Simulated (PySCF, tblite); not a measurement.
# C3H4BF2Se radical: geometry, infrared bands and EPR parameters

What infrared bands and EPR parameters should C3H4BF2Se radical (`C=[C][Se]CB(F)F`) show?

Computed with tblite 0.8.0 and PySCF 2.14.0, with density-fitted response routines of our own, on a single molecule in the gas phase. Atoms count from 0, in the outputs and in this text.

## 1. Starting geometry

11 atoms, charge 0, multiplicity 2; geometry from: force field or distance geometry start.

Bonds of the start (Å): C0–C1 1.35, C1–Se2 1.91, Se2–C3 1.95, C3–B4 1.59, B4–F5 1.44, B4–F6 1.45, C0–H7 1.09, C0–H8 1.09, C3–H9 1.12, C3–H10 1.10.

## 2. Geometry optimisation with GFN2-xTB

What the job is given:

```
{"job": {"kind": "relax", "xc": "GFN2-xTB", "basis": "xTB"}, "charge": 0, "multiplicity": 2}
C      2.578500    -0.504900     0.144700
C      1.801700     0.022700    -0.822200
Se     0.086200    -0.727300    -1.203900
C     -0.785800     0.478400     0.057300
B     -2.348500     0.192100     0.084500
F     -2.855500    -1.101400     0.472600
F     -3.271500     1.249500    -0.278900
H      3.548200    -0.064400     0.357600
H      2.234200    -1.358100     0.724800
H     -0.380700     0.293200     1.086900
H     -0.601300     1.522900    -0.230200
```

On the command line:

```console
$ OMP_NUM_THREADS=1 python probes_run.py task.json out
```

The driver reads the jobs from task.json and runs them one after another.

**Question.** This job is followed by: GFN2-xTB harmonic vibrations, gas phase; UKS B3LYP, def2-TZVP-core on Se, pcH-1 on B C F H, non-relativistic, mean-field spin-orbit, GIAO. What will the session give for the following? strongest single infrared mode (GFN2-xTB); zero-point energy (GFN2-xTB); g(iso) (B3LYP); ⟨S²⟩; largest a(iso) (averaged by class); surface potential, least and greatest.

As calculated:

| quantity | value |
| --- | --- |
| strongest single infrared mode (GFN2-xTB) | 1255 cm⁻¹, 572 km/mol |
| zero-point energy (GFN2-xTB) | 39.8 kcal/mol |
| g(iso) (B3LYP) | 2.00416 |
| ⟨S²⟩ | 0.757 (exact 0.75) |
| largest a(iso) (averaged by class) | 13C on C1, 298.1 MHz |
| surface potential, least and greatest | -0.67 V and 2.05 V |

Relaxing lowered the energy by 0.959 eV in 90 steps; the close pair that moved most is B4–F6, from 1.450 to 1.317 Å. All 27 modes are real, so the xTB geometry is a minimum. The strongest single mode, at 1255 cm⁻¹, moves mainly B4. Unscaled tight-binding wavenumbers are off by several per cent, some by more. Its intensities can rank the bands wrongly. C1 carries the largest spin population, 0.81 e. The isotropic g lies 1.8 ppt above the free-electron value. The hyperfine terms hold no scalar relativity, which the heavier nuclei need.

Wall-clock times with 11 atoms in the input: PySCF, 92 s, on one thread of Intel Xeon 6975P-C. The hosts were shared, so the times are rough.
